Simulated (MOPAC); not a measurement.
# CHF2NSn (SMILES N#[C][SnH]([F])[F]): PM6-D3H4

What is the adiabatic ionisation energy of CHF2NSn at PM6-D3H4? 

The results are computed with MOPAC 23.2.5.

8 further runs of the same task are left out: 8 set aside as unsound or not needed.

### 1 The system as given

CHF2NSn: 6 atoms, total charge 0, spin state singlet. SMILES: `N#[C][SnH]([F])[F]`. All atoms were displaced at random from a relaxed shape. The run starts from this shape.

Bond lengths: N1–C2 1.148 Å, C2–Sn3 2.087 Å, Sn3–F4 1.883 Å, Sn3–F5 1.889 Å, Sn3–H6 1.670 Å. Angles: N1–C2–Sn3 176.0°, C2–Sn3–F4 105.5°, C2–Sn3–F5 105.5°, F4–Sn3–F5 105.1°, C2–Sn3–H6 118.2°, F4–Sn3–H6 110.6°, F5–Sn3–H6 111.0°.

### 2 A structure relaxation at PM6-D3H4

calc.mop reads:

```
PM6-D3H4 CYCLES=300 GRADIENTS GNORM=0.01 EF DISP MULLIK AUX(PRECISION=6) THREADS=1


N      1.752707    -1.692038     1.074068
C      0.994122    -0.974590     0.596593
Sn    -0.384208     0.404524    -0.146700
F     -1.765249    -0.624093    -0.908297
F      0.472602     1.236367    -1.610551
H     -1.009932     1.541057     0.905339
```

Run with:

```bash
$ mopac calc.mop
```

calc.out (excerpt; [...] marks lines left out):

```text
MOPAC v23.2.5
PM6-D3H4 CALCULATION RESULTS
[...]
 *  GNORM      - EXIT WHEN GRADIENT NORM DROPS BELOW 0.010
[...]
           Empirical Formula: C H N Sn F2  =     6 atoms
      MOLECULAR POINT GROUP   :   Cs
[...]
 CYCLE:     1 TIME:   0.008 TIME LEFT:  2.00D  GRAD.:    99.416 HEAT: -74.94970
[...]
 CYCLE:    34 TIME:   0.000 TIME LEFT:  2.00D  GRAD.:     0.032 HEAT: -79.42592
[...]
     SCF FIELD WAS ACHIEVED
[...]
                              SUM =        -79.42592 KCAL/MOL = FINAL HEAT OF FORMATION
          TOTAL ENERGY            =      -1331.81562 EV
          ELECTRONIC ENERGY       =      -2845.71717 EV
          CORE-CORE REPULSION     =       1513.90155 EV
          COSMO AREA              =        123.74 SQUARE ANGSTROMS
          COSMO VOLUME            =        111.63 CUBIC ANGSTROMS
          GRADIENT NORM           =          0.03189          =       0.01302 PER ATOM
          IONIZATION POTENTIAL    =         12.370129 EV
          HOMO LUMO ENERGIES (EV) =        -12.370 -0.936
          NO. OF FILLED LEVELS    =         14
          MOLECULAR WEIGHT        =        183.7124         POINT GROUP:  Cs
[...]
                             CARTESIAN COORDINATES
   1    N        1.750374032    -1.710021084     1.032119486
   2    C        0.988613125    -0.951265026     0.624742057
   3   Sn       -0.386571661     0.418856462    -0.119348336
   4    F       -1.805701355    -0.688873387    -0.922365335
   5    F        0.528807934     1.255627451    -1.651693481
   6    H       -1.024963909     1.569673247     0.907435070
           Empirical Formula: C H N Sn F2  =     6 atoms
      MOLECULAR POINT GROUP   :   Cs
[...]
              NET ATOMIC CHARGES AND DIPOLE CONTRIBUTIONS
  ATOM NO.   TYPE          CHARGE      No. of ELECS.   s-Pop       p-Pop
    1          N          -0.102068        5.1021     1.79439     3.30767
    2          C          -0.319453        4.3195     1.27071     3.04874
    3         Sn           1.566040        2.4340     1.06738     1.36658
    4          F          -0.539390        7.5394     1.97789     5.56150
    5          F          -0.539397        7.5394     1.97789     5.56150
    6          H          -0.065732        1.0657     1.06573
 DIPOLE           X         Y         Z       TOTAL
 POINT-CHG.    -1.651     3.485     4.020     5.570
 HYBRID         0.129    -0.485    -0.879     1.012
 SUM           -1.522     3.000     3.142     4.603
[...]
 * JOB ENDED NORMALLY *
[...]
```

Run time: 0.12 s. Hardware: 1 thread of AMD EPYC 9R14 (Zen 4), shared host.

Step by step:

```
step  energy from the first frame kept (eV)  largest force (eV/Å)
   0                                 0.0000                2.7422
   2                                -0.1715                0.8355
   4                                -0.1900                0.1724
   6                                -0.1921                0.0709
   8                                -0.1934                0.0829
  10                                -0.1938                0.0614
  12                                -0.1939                0.0281
  14                                -0.1940                0.0122
  16                                -0.1940                0.0151
  18                                -0.1941                0.0066
  20                                -0.1941                0.0100
  22                                -0.1941                0.0013
  24                                -0.1941                0.0014
  26                                -0.1941                0.0014
  28                                -0.1941                0.0009
  30                                -0.1941                0.0012
  32                                -0.1941                0.0009
  33                                -0.1941                0.0009
```

After the run. Bond lengths: N1–C2 1.150 Å, C2–Sn3 2.079 Å, Sn3–F4 1.971 Å, Sn3–F5 1.971 Å, Sn3–H6 1.669 Å. Angles: N1–C2–Sn3 179.8°, C2–Sn3–F4 104.6°, C2–Sn3–F5 104.5°, F4–Sn3–F5 104.8°, C2–Sn3–H6 119.2°, F4–Sn3–H6 111.3°, F5–Sn3–H6 111.3°.

### 3 The doublet cation: a geometry optimisation at PM6-D3H4

job.mop reads:

```
DISP UHF DOUBLET CYCLES=300 CHARGE=1 GNORM=0.05 PM6-D3H4 THREADS=1 AUX(PRECISION=6)
CHF2NSn, PM6-D3H4

N      1.750374 +1    -1.710021 +1     1.032119 +1
C      0.988613 +1    -0.951265 +1     0.624742 +1
Sn    -0.386572 +1     0.418856 +1    -0.119348 +1
F     -1.805701 +1    -0.688873 +1    -0.922365 +1
F      0.528808 +1     1.255627 +1    -1.651693 +1
H     -1.024964 +1     1.569673 +1     0.907435 +1
```

Run with:

```bash
$ mopac job.mop
```

job.out (excerpt; [...] marks lines left out):

```text
MOPAC v23.2.5
PM6-D3H4 CALCULATION RESULTS
[...]
 *  GNORM      - EXIT WHEN GRADIENT NORM DROPS BELOW 0.050
[...]
           Empirical Formula: C H N Sn F2  =     6 atoms
      MOLECULAR POINT GROUP   :   Cs
[...]
 CYCLE:     1 TIME:   0.008 TIME LEFT:  2.00D  GRAD.:   166.205 HEAT:  193.5765
[...]
 CYCLE:    42 TIME:   0.000 TIME LEFT:  2.00D  GRAD.:     0.048 HEAT:  178.9039
[...]
     SCF FIELD WAS ACHIEVED
[...]
                              SUM =        178.90391 KCAL/MOL = FINAL HEAT OF FORMATION
          TOTAL ENERGY            =      -1320.61589 EV
          ELECTRONIC ENERGY       =      -2847.31218 EV
          CORE-CORE REPULSION     =       1526.69630 EV
          COSMO AREA              =        125.58 SQUARE ANGSTROMS
          COSMO VOLUME            =        115.10 CUBIC ANGSTROMS
          GRADIENT NORM           =          0.04840          =       0.01976 PER ATOM
          IONIZATION POTENTIAL    =         18.238409 EV
          ALPHA SOMO LUMO (EV)    =        -18.303 -5.973
          BETA  SOMO LUMO (EV)    =        -18.238 -9.784
          NO. OF ALPHA ELECTRONS  =         14
          NO. OF BETA  ELECTRONS  =         13
          MOLECULAR WEIGHT        =        183.7124         POINT GROUP:  Cs
[...]
              NET ATOMIC CHARGES AND DIPOLE CONTRIBUTIONS
  ATOM NO.   TYPE          CHARGE      No. of ELECS.   s-Pop       p-Pop
    1          N           0.258869        4.7411     1.54778     3.19335
    2          C          -0.074962        4.0750     1.41771     2.65726
    3         Sn           1.715508        2.2845     1.10171     1.18278
    4          F          -0.451526        7.4515     1.97768     5.47385
    5          F          -0.451782        7.4518     1.97769     5.47409
    6          H           0.003893        0.9961     0.99611
 DIPOLE           X         Y         Z       TOTAL
 POINT-CHG.     0.528     1.549     5.803     6.030
 HYBRID         0.982    -1.382    -0.547     1.781
 SUM            1.509     0.166     5.257     5.472
[...]
                    (S**2)  =    0.787455
[...]
 * JOB ENDED NORMALLY *
[...]
```

Run time: 0.14 s. Hardware: 1 thread of AMD EPYC 9R14 (Zen 4), shared host.

Steps, from the record of the run:

```
step  energy from the first frame kept (eV)  largest force (eV/Å)
   0                                 0.0000                5.3123
   2                                -0.2830                2.3015
   4                                -0.5197                1.7267
   6                                -0.5823                0.2506
   8                                -0.6164                0.7780
  10                                -0.6319                0.0812
  12                                -0.6329                0.0702
  14                                -0.6343                0.0801
  16                                -0.6352                0.0264
  18                                -0.6354                0.0509
  20                                -0.6357                0.0308
  22                                -0.6358                0.0193
  24                                -0.6360                0.0273
  26                                -0.6362                0.0153
  28                                -0.6362                0.0085
  30                                -0.6363                0.0035
  32                                -0.6363                0.0027
  34                                -0.6363                0.0033
  36                                -0.6363                0.0013
  38                                -0.6363                0.0037
  40                                -0.6363                0.0017
  41                                -0.6363                0.0012
```

After the run. Bond lengths: N1–C2 1.120 Å, C2–Sn3 2.365 Å, Sn3–F4 1.943 Å, Sn3–F5 1.943 Å, Sn3–H6 1.670 Å. Angles: N1–C2–Sn3 173.8°, C2–Sn3–F4 89.0°, C2–Sn3–F5 88.8°, F4–Sn3–F5 109.0°, C2–Sn3–H6 108.2°, F4–Sn3–H6 123.9°, F5–Sn3–H6 123.9°.

### 4 Summary of results

Level: PM6-D3H4.

| quantity | value |
| --- | --- |
| run 1, PM6-D3H4: total energy at the end | -48.94332 Eh |
| run 1, PM6-D3H4: dipole moment | 4.60 D |
| run 1, PM6-D3H4: HOMO energy | -12.37 eV |
| run 1, PM6-D3H4: LUMO energy | -0.94 eV |
| run 1, PM6-D3H4: HOMO–LUMO gap | 11.43 eV |
| run 1, PM6-D3H4: dispersion energy | -2.16 kJ/mol |
| run 1, PM6-D3H4: heat of formation | -79.4 kcal/mol |
| doublet cation: total energy at the end | -48.53174 Eh |
| doublet cation: HOMO energy (over α and β) | -18.24 eV |
| doublet cation: LUMO energy (over α and β) | -9.78 eV |
| doublet cation: dispersion energy | -1.91 kJ/mol |
| doublet cation: heat of formation | 178.9 kcal/mol |
| doublet cation: ⟨S²⟩ | 0.787 |
| adiabatic ionisation energy (to the doublet cation, no zero-point term) | 11.202 eV |

The adiabatic ionisation energy (to the doublet cation, no zero-point term) is 11.20 eV (1081 kJ/mol). The optimisation (run 1, PM6-D3H4) took 33 steps and changed the energy by -0.194 eV. Mulliken charges (run 1, PM6-D3H4) run from -0.55 on F4 to +1.70 on Sn3. The optimisation (doublet cation) took 41 steps and changed the energy by -0.636 eV.
